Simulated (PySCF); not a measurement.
# FeH4S4 (-2): ligand-field states

Aim: compute the ligand-field states of FeH4S4 (-2).

Programs: PySCF 2.14.0, with routines of our own; each step states its level. All values are computed. Atoms count from 0.

## (1) The system as given

9 atoms, charge -2, states of the metal's open shell are computed; geometry from: model geometry, bond lengths from ionic radii.

## (2) Ligand-field states: state-averaged CASSCF in water

Job settings and geometry (Å):

```
{"job": {"kind": "lf", "basis": {"metal": "x2c-TZVPall", "ligand": "x2c-SVPall"}, "nevpt": true, "solvent": "water"}, "charge": -2, "metal": "Fe", "open_shell": "d6"}
Fe     0.000000     0.000000     0.000000
S      1.385640     1.385640     1.385641
H      0.596597     2.463359     1.529979
S     -1.385640    -1.385640     1.385641
H     -0.596597    -2.463359     1.529979
S     -1.385640     1.385640    -1.385641
H     -2.463359     0.596597    -1.529979
S      1.385640    -1.385640    -1.385641
H      2.463359    -0.596597    -1.529979
```

With the program's defaults for keys left out, this is: state-averaged CASSCF of the metal d shell, SC-NEVPT2 on the averaged canonical orbitals, state-interaction spin-orbit coupling.

Launch:

```bash
$ OMP_NUM_THREADS=1 python lf_run.py task.json out
```

One launch serves the whole session: the jobs run in the order shown.

The log of the run:

```text
basis functions 140, electrons 96, active (6e, 5o)
stage 1: DIIS on the effective Fock matrix, level shift 0.30
cycle   1  E = -2858.6128056704  dE = -2.859e+03  max|g| = 3.984e+00
cycle   2  E = -2864.1627937925  dE = -5.550e+00  max|g| = 2.191e+00
cycle   3  E = -2862.2033920628  dE =  1.959e+00  max|g| = 3.198e+00
cycle   4  E = -2866.6203645959  dE = -4.417e+00  max|g| = 8.139e-01
cycle   5  E = -2867.6716465087  dE = -1.051e+00  max|g| = 1.856e-01
cycle   6  E = -2867.7714228889  dE = -9.978e-02  max|g| = 8.042e-02
cycle   7  E = -2867.7867913967  dE = -1.537e-02  max|g| = 8.568e-02
cycle   8  E = -2867.7615014882  dE =  2.529e-02  max|g| = 1.412e-01
cycle   9  E = -2867.7578983989  dE =  3.603e-03  max|g| = 1.405e-01
cycle  10  E = -2867.7583349988  dE = -4.366e-04  max|g| = 1.386e-01
cycle  11  E = -2867.7475479329  dE =  1.079e-02  max|g| = 1.841e-01
cycle  12  E = -2867.7096338540  dE =  3.791e-02  max|g| = 2.607e-01
cycle  13  E = -2867.6270948996  dE =  8.254e-02  max|g| = 3.527e-01
cycle  14  E = -2867.3598193756  dE =  2.673e-01  max|g| = 4.973e-01
cycle  15  E = -2866.7986770174  dE =  5.611e-01  max|g| = 6.574e-01
stage 2: quasi-Newton rotations from the point of smallest gradient
cycle  17  E = -2867.7982547096  dE = -2.683e-02  max|g| = 5.833e-02
cycle  18  E = -2867.7993386069  dE = -1.084e-03  max|g| = 3.327e-02
cycle  19  E = -2867.7999420363  dE = -6.034e-04  max|g| = 2.242e-03
cycle  20  E = -2867.7999616537  dE = -1.962e-05  max|g| = 7.539e-04
cycle  21  E = -2867.7999643999  dE = -2.746e-06  max|g| = 1.687e-04
cycle  22  E = -2867.7999645599  dE = -1.600e-07  max|g| = 5.922e-05
cycle  23  E = -2867.7999645731  dE = -1.329e-08  max|g| = 1.181e-05
cycle  24  E = -2867.7999645739  dE = -7.840e-10  max|g| = 4.519e-06
converged average energy = -2867.7999645739

 mult deg   label        CASSCF/cm-1   NEVPT2/cm-1
   5   1   5B                  0.0           0.0
   5   1   5A               1946.5        2784.2
   5   2   5E               3201.6        4582.0
   5   1   5B               4038.3        5893.5
   3   1   3A              19965.7       17918.1
   3   2   3E              20534.7       19018.1
   3   2   3E              21900.2       19776.4
   3   1   3B              21307.1       20405.3
   3   1   3A              22883.2       20890.0
   3   1   3A              22343.2       21926.0
   3   1   3B              23465.1       23019.0
   3   1   3B              25253.5       23184.3
   3   2   3E              24908.4       23797.1
   3   2   3E              23860.9       23837.8
   3   2   3E              26243.8       25089.2
   3   1   3A              27100.7       25284.4
   3   1   3A              25544.6       25362.1
   3   1   3B              26697.8       26059.5
   3   1   3B              27642.2       26251.8
   3   2   3E              27921.1       26600.6
   3   1   3A              27979.1       27334.4
   3   1   3A              28828.6       27926.7
   1   1   1B              30750.1       28026.0
   1   1   1B              30365.5       28210.6
   1   1   1A              30590.3       28685.4
   3   2   3E              29143.8       28827.4
   1   2   1E              30679.5       28835.3
   3   1   3A              29784.4       29270.1
   1   2   1E              31867.4       29380.2
   3   2   3E              30584.1       30390.0
   3   1   3B              30712.1       30435.7
   1   1   1B              32562.6       31449.0
   1   1   1A              33104.5       31554.4
   3   1   3B              35140.3       31855.3
   1   1   1B              33146.8       32028.2
   1   1   1A              33389.8       32293.2
   1   1   1A              34420.3       32496.6
   3   1   3A              35782.9       32911.6
   3   2   3E              36514.9       33736.2
   1   2   1E              34139.1       33772.7
   1   2   1E              34607.7       33924.6
   3   1   3B              37027.3       34395.0
   1   1   1B              41121.0       35700.4
   1   1   1B              35731.6       35964.6
   1   1   1A              41625.8       36078.0
   1   1   1A              36575.4       36155.2
   1   1   1B              37006.5       36318.5
   1   1   1A              38510.2       37976.2
   1   2   1E              38477.3       38924.0
   1   2   1E              44108.9       39292.7
   1   1   1A              42315.5       41557.4
   1   1   1B              45782.2       41686.6
   1   2   1E              49466.7       44565.5
   1   1   1A              49468.0       44684.0
   1   1   1B              49923.8       45276.5
   1   1   1B              50240.3       45771.8
   1   2   1E              50372.1       45844.1
   3   2   3E              57271.9       49831.6
   3   1   3A              58044.8       51081.4
   3   1   3A              59161.4       51897.9

spin-orbit levels / cm-1
      0.00  x1  5B 0.99
      0.14  x1  5B 0.99
     19.31  x2  5B 1.00
     25.76  x1  5B 1.00
   2724.51  x1  5A 0.96 5E 0.04
   2739.98  x2  5A 0.96 5E 0.04
   2787.03  x1  5A 0.98
   2788.02  x1  5A 0.98
   4418.69  x2  5E 0.99
   4513.33  x1  5E 0.95
   4564.12  x1  5E 0.98
   4639.33  x1  5E 0.97
   4639.35  x1  5E 0.97
   4701.33  x1  5E 0.99
   4774.38  x1  5E 0.94 5A 0.04
   4836.12  x2  5E 0.98
   5961.75  x1  5B 0.98
   5962.21  x1  5B 0.98
   5965.06  x2  5B 0.97
   5965.92  x1  5B 0.97
  17917.65  x2  3A 0.98
  17920.30  x1  3A 0.97
  18990.96  x1  3E 0.99
  19041.80  x1  3E 0.98
  19041.81  x1  3E 0.98
  19043.97  x1  3E 0.97
  19045.85  x1  3E 1.00
  19048.58  x1  3E 1.00
  19570.72  x1  3E 0.99
  19582.38  x1  3E 0.99
```

It took 13 s on 1 thread of Intel Xeon Platinum 8488C, shared host; peak memory 0.37 GiB.

From this job:

```tsv
quantity	value
spin-orbit constant ζ	390 cm⁻¹
```

Powder susceptibility:

```tsv
T (K)	χT (cm³ K/mol)	μ(eff)
2	2.406	4.39
5	2.630	4.59
10	2.909	4.82
20	3.129	5.00
30	3.188	5.05
50	3.220	5.07
75	3.231	5.08
100	3.236	5.09
150	3.244	5.09
200	3.253	5.10
250	3.261	5.11
300	3.269	5.11
```

## (3) Ligand-field states: state-averaged CASSCF (bond length × 0.92) in water

Job settings and geometry (Å):

```
{"job": {"kind": "lf", "basis": {"metal": "x2c-TZVPall", "ligand": "x2c-SVPall"}, "nevpt": true, "solvent": "water", "reuse": true}, "charge": -2, "metal": "Fe", "open_shell": "d6"}
Fe     0.000000     0.000000     0.000000
S      1.274789     1.274789     1.274790
H      0.485746     2.352508     1.419127
S     -1.274789    -1.274789     1.274790
H     -0.485746    -2.352508     1.419127
S     -1.274789     1.274789    -1.274790
H     -2.352508     0.485746    -1.419127
S      1.274789    -1.274789    -1.274790
H      2.352508    -0.485746    -1.419127
```

With the program's defaults for keys left out, this is: state-averaged CASSCF of the metal d shell, SC-NEVPT2 on the averaged canonical orbitals, state-interaction spin-orbit coupling.

The log of the run:

```text
basis functions 140, electrons 96, active (6e, 5o)
start from the orbitals of the previous structure
stage 1: DIIS on the effective Fock matrix, level shift 0.30
cycle   1  E = -2865.2867974638  dE = -2.865e+03  max|g| = 4.302e+00
cycle   2  E = -2867.3087310823  dE = -2.022e+00  max|g| = 5.685e-01
cycle   3  E = -2867.4057488312  dE = -9.702e-02  max|g| = 8.411e-01
cycle   4  E = -2867.6259032759  dE = -2.202e-01  max|g| = 2.534e-01
cycle   5  E = -2867.6334777899  dE = -7.575e-03  max|g| = 2.436e-01
cycle   6  E = -2867.5623997322  dE =  7.108e-02  max|g| = 3.067e-01
cycle   7  E = -2867.4083167686  dE =  1.541e-01  max|g| = 4.690e-01
cycle   8  E = -2867.6591303128  dE = -2.508e-01  max|g| = 1.806e-01
cycle   9  E = -2867.6999130648  dE = -4.078e-02  max|g| = 1.297e-01
cycle  10  E = -2867.6923682266  dE =  7.545e-03  max|g| = 1.130e-01
cycle  11  E = -2867.7221085438  dE = -2.974e-02  max|g| = 8.968e-02
cycle  12  E = -2867.7335651027  dE = -1.146e-02  max|g| = 3.665e-02
cycle  13  E = -2867.7223106386  dE =  1.125e-02  max|g| = 7.673e-02
cycle  14  E = -2867.6995607104  dE =  2.275e-02  max|g| = 1.243e-01
cycle  15  E = -2867.6523761230  dE =  4.718e-02  max|g| = 1.877e-01
stage 2: quasi-Newton rotations from the point of smallest gradient
cycle  17  E = -2867.7365233825  dE = -2.958e-03  max|g| = 2.585e-02
cycle  18  E = -2867.7366805361  dE = -1.572e-04  max|g| = 1.523e-02
cycle  19  E = -2867.7368346609  dE = -1.541e-04  max|g| = 8.601e-04
cycle  20  E = -2867.7368362731  dE = -1.612e-06  max|g| = 2.438e-04
cycle  21  E = -2867.7368364548  dE = -1.817e-07  max|g| = 3.904e-05
cycle  22  E = -2867.7368364638  dE = -8.999e-09  max|g| = 1.261e-05
cycle  23  E = -2867.7368364653  dE = -1.470e-09  max|g| = 3.011e-06
converged average energy = -2867.7368364653

 mult deg   label        CASSCF/cm-1   NEVPT2/cm-1
   5   1   5B                  0.0           0.0
   5   1   5A               3218.3        4747.7
   5   2   5E               4743.2        6947.0
   5   1   5B               6395.4        9515.3
   3   1   3A              18182.0       15314.0
   3   2   3E              19323.1       17431.1
   3   2   3E              20474.6       17566.9
   3   1   3A              21928.2       19666.3
   3   1   3B              20655.7       19676.8
   3   1   3A              22373.0       22091.2
   3   1   3B              24990.1       23028.5
   3   1   3B              23558.1       23118.0
   1   1   1B              28658.9       25066.6
   3   2   3E              25367.7       25177.3
   3   2   3E              24636.5       25346.4
   1   1   1B              28354.3       25393.0
   3   1   3A              26746.9       25505.0
   1   1   1A              28861.7       26414.6
   3   2   3E              26861.9       26682.8
   1   2   1E              29035.9       26787.5
   3   1   3B              27528.1       26820.1
   3   2   3E              28001.6       27108.9
   1   2   1E              30192.6       27237.8
   3   1   3A              26636.5       27480.2
   3   1   3B              27895.6       28831.5
   3   1   3A              29340.8       29227.3
   3   1   3A              29462.8       29895.2
   1   1   1A              32254.9       30362.3
   1   1   1B              31987.3       30714.3
   3   1   3B              34405.7       31389.0
   3   2   3E              30867.4       31446.0
   1   1   1A              33771.0       31809.5
   1   1   1A              32955.7       31877.5
   1   1   1B              32759.1       32078.4
   3   1   3A              31816.5       32852.8
   3   1   3B              32224.0       32972.1
   3   1   3A              35706.5       33669.6
   3   2   3E              32640.6       34120.6
   3   2   3E              36488.4       34301.4
   1   2   1E              34510.7       34856.6
   1   2   1E              34963.1       35009.0
   3   1   3B              37252.8       35255.5
   1   1   1B              37798.6       36530.9
   1   1   1A              40704.2       37059.6
   1   1   1B              40378.1       37573.7
   1   1   1A              37354.6       37866.2
   1   1   1A              39545.4       38213.5
   1   1   1B              37064.2       38573.1
   1   2   1E              44067.1       40013.4
   1   2   1E              40561.0       42243.1
   1   1   1B              46533.5       42927.4
   1   2   1E              48705.0       44309.6
   1   1   1A              48892.1       44861.4
   1   1   1A              44430.4       45814.0
   1   1   1B              49845.6       46363.9
   1   2   1E              50157.7       46489.2
   1   1   1B              49905.0       46712.9
   3   2   3E              55562.2       48260.4
   3   1   3A              56860.6       50122.5
   3   1   3B              57456.8       51564.5

spin-orbit levels / cm-1
      0.00  x1  5B 1.00
      0.08  x1  5B 1.00
     14.68  x2  5B 1.00
     19.57  x1  5B 1.00
   4690.14  x1  5A 0.97
   4704.08  x2  5A 0.97
   4746.22  x1  5A 0.99
   4746.62  x1  5A 0.99
   6788.94  x2  5E 1.00
   6881.73  x1  5E 0.98
   6908.16  x1  5E 0.99
   6988.82  x2  5E 0.98
   7052.99  x1  5E 1.00
   7108.26  x1  5E 0.97
   7168.09  x2  5E 0.99
   9551.26  x1  5B 0.99
   9551.28  x1  5B 0.99
   9552.73  x2  5B 0.99
   9553.19  x1  5B 0.99
  15308.62  x1  3A 0.98
  15310.42  x2  3A 0.99
  17341.19  x1  3E 0.59 3E 0.40
  17360.66  x1  3E 0.97
  17399.32  x1  3E 0.59 3E 0.40
  17425.91  x1  3E 0.97
  17449.83  x2  3E 0.93 3E 0.06
  17475.98  x1  3E 0.94 3E 0.05
  17489.53  x1  3E 0.99
  17567.56  x2  3E 0.89 3E 0.07
  17690.77  x1  3E 0.87 3A 0.06 3E 0.05
```

Run time: 9.2 s. Hardware: 1 thread of Intel Xeon Platinum 8488C, shared host; peak memory 0.38 GiB.

From this job:

```tsv
quantity	value
spin-orbit constant ζ	378 cm⁻¹
```

Powder susceptibility:

```tsv
T (K)	χT (cm³ K/mol)	μ(eff)
2	2.346	4.33
20	3.071	4.96
100	3.142	5.01
300	3.162	5.03
```

## (4) Ligand-field states: state-averaged CASSCF (bond length × 0.96) in water

Job settings and geometry (Å):

```
{"job": {"kind": "lf", "basis": {"metal": "x2c-TZVPall", "ligand": "x2c-SVPall"}, "nevpt": true, "solvent": "water", "reuse": true}, "charge": -2, "metal": "Fe", "open_shell": "d6"}
Fe     0.000000     0.000000     0.000000
S      1.330215     1.330215     1.330215
H      0.541171     2.407933     1.474553
S     -1.330215    -1.330215     1.330215
H     -0.541171    -2.407933     1.474553
S     -1.330215     1.330215    -1.330215
H     -2.407933     0.541171    -1.474553
S      1.330215    -1.330215    -1.330215
H      2.407933    -0.541171    -1.474553
```

With the program's defaults for keys left out, this is: state-averaged CASSCF of the metal d shell, SC-NEVPT2 on the averaged canonical orbitals, state-interaction spin-orbit coupling.

The log of the run:

```text
basis functions 140, electrons 96, active (6e, 5o)
start from the orbitals of the previous structure
stage 1: DIIS on the effective Fock matrix, level shift 0.30
cycle   1  E = -2867.0030701009  dE = -2.867e+03  max|g| = 2.273e+00
cycle   2  E = -2867.7280298208  dE = -7.250e-01  max|g| = 2.184e-01
cycle   3  E = -2867.7649100376  dE = -3.688e-02  max|g| = 5.990e-02
cycle   4  E = -2867.7509603740  dE =  1.395e-02  max|g| = 9.394e-02
cycle   5  E = -2867.7261601662  dE =  2.480e-02  max|g| = 1.434e-01
cycle   6  E = -2867.7174623540  dE =  8.698e-03  max|g| = 1.539e-01
cycle   7  E = -2867.7145773003  dE =  2.885e-03  max|g| = 1.606e-01
cycle   8  E = -2867.7216764317  dE = -7.099e-03  max|g| = 1.319e-01
cycle   9  E = -2867.7257394838  dE = -4.063e-03  max|g| = 1.329e-01
cycle  10  E = -2867.7203441338  dE =  5.395e-03  max|g| = 1.567e-01
cycle  11  E = -2867.6993876411  dE =  2.096e-02  max|g| = 1.985e-01
cycle  12  E = -2867.6477417846  dE =  5.165e-02  max|g| = 2.743e-01
cycle  13  E = -2867.1356691243  dE =  5.121e-01  max|g| = 6.375e-01
cycle  14  E = -2865.6688535865  dE =  1.467e+00  max|g| = 1.153e+00
cycle  15  E = -2864.7175583477  dE =  9.513e-01  max|g| = 1.437e+00
stage 2: quasi-Newton rotations from the point of smallest gradient
cycle  17  E = -2867.7749823985  dE = -1.007e-02  max|g| = 6.664e-02
cycle  18  E = -2867.7772976355  dE = -2.315e-03  max|g| = 4.075e-02
cycle  19  E = -2867.7778408592  dE = -5.432e-04  max|g| = 1.447e-03
cycle  20  E = -2867.7778513012  dE = -1.044e-05  max|g| = 7.646e-04
cycle  21  E = -2867.7778527277  dE = -1.427e-06  max|g| = 2.613e-04
cycle  22  E = -2867.7778527797  dE = -5.195e-08  max|g| = 3.626e-05
cycle  23  E = -2867.7778527857  dE = -6.009e-09  max|g| = 1.030e-05
cycle  24  E = -2867.7778527859  dE = -2.465e-10  max|g| = 4.238e-06
converged average energy = -2867.7778527859

 mult deg   label        CASSCF/cm-1   NEVPT2/cm-1
   5   1   5B                  0.0           0.0
   5   1   5A               2501.3        3623.7
   5   2   5E               3888.8        5608.6
   5   1   5B               5067.0        7442.5
   3   1   3A              19223.5       16835.8
   3   2   3E              20032.5       18361.5
   3   2   3E              21334.6       18828.0
   3   1   3B              21045.6       20115.2
   3   1   3A              22526.3       20362.7
   3   1   3A              22387.8       22045.1
   3   1   3B              23565.0       23103.6
   3   1   3B              25185.0       23188.1
   3   2   3E              25116.5       24447.6
   3   2   3E              24221.8       24511.3
   3   1   3A              26945.2       25238.5
   3   2   3E              26525.2       25794.1
   3   1   3B              27582.3       26450.8
   3   1   3A              26027.6       26478.0
   1   1   1B              29880.0       26792.5
   3   2   3E              27974.3       26809.2
   1   1   1B              29539.6       27078.6
   3   1   3B              27198.7       27243.6
   1   1   1A              29873.9       27761.3
   1   2   1E              30001.8       28010.7
   3   1   3A              28642.5       28458.8
   1   2   1E              31161.1       28467.3
   3   1   3A              29065.5       28493.8
   3   2   3E              29983.7       30108.6
   3   1   3A              30643.6       30767.4
   1   1   1A              32799.9       31135.2
   1   1   1B              32362.0       31218.4
   3   1   3B              31392.5       31558.8
   3   1   3B              34846.5       31670.1
   3   2   3E              31420.3       31916.8
   1   1   1B              33001.5       32078.2
   1   1   1A              33249.3       32172.3
   1   1   1A              34160.0       32211.7
   3   1   3A              35754.2       33203.9
   3   2   3E              36527.6       33980.8
   1   2   1E              34328.8       34264.4
   1   2   1E              34778.9       34412.2
   3   1   3B              37156.4       34777.5
   1   1   1A              41181.9       35984.8
   1   1   1B              40684.7       36042.6
   1   1   1B              37473.4       36835.9
   1   1   1A              36940.1       36930.4
   1   1   1B              36326.7       37103.6
   1   1   1A              39086.8       38604.7
   1   2   1E              44123.7       39623.5
   1   2   1E              39427.6       40463.0
   1   1   1B              46226.5       42494.9
   1   1   1A              43201.4       43484.7
   1   2   1E              49151.1       44445.0
   1   1   1A              49219.0       44724.2
   1   1   1B              49833.3       45649.2
   1   1   1B              50084.3       45972.5
   1   2   1E              50290.2       46091.4
   3   2   3E              56541.5       49104.4
   3   1   3A              57555.9       50640.5
   3   1   3A              58818.9       51780.6

spin-orbit levels / cm-1
      0.00  x1  5B 1.00
      0.11  x1  5B 1.00
     16.73  x2  5B 1.00
     22.31  x1  5B 1.00
   3565.21  x1  5A 0.96 5E 0.03
   3579.80  x2  5A 0.97 5E 0.03
   3624.06  x1  5A 0.98
   3624.70  x1  5A 0.98
   5446.82  x2  5E 0.99
   5542.40  x1  5E 0.97
   5579.47  x1  5E 0.98
   5659.01  x2  5E 0.98
   5722.54  x1  5E 0.99
   5786.89  x1  5E 0.96 5A 0.03
   5846.92  x2  5E 0.98
   7492.83  x1  5B 0.99
   7492.97  x1  5B 0.99
   7495.27  x2  5B 0.99
   7496.00  x1  5B 0.99
  16832.00  x2  3A 0.98
  16832.52  x1  3A 0.98
  18313.66  x1  3E 0.98
  18370.92  x1  3E 1.00
  18382.92  x2  3E 0.98
  18396.04  x1  3E 0.97
  18405.48  x1  3E 1.00
  18618.12  x1  3E 0.99
  18631.31  x1  3E 0.99
  18801.85  x2  3E 0.93 3A 0.05
  18902.81  x1  3E 0.86 3A 0.10
```

Wall time 9.6 s (1 thread of Intel Xeon Platinum 8488C, shared host); peak memory 0.38 GiB.

Key values:

```tsv
quantity	value
spin-orbit constant ζ	385 cm⁻¹
```

Powder susceptibility:

```tsv
T (K)	χT (cm³ K/mol)	μ(eff)
2	2.371	4.35
20	3.098	4.98
100	3.184	5.05
300	3.211	5.07
```

(Continued in part 2 of 2.)
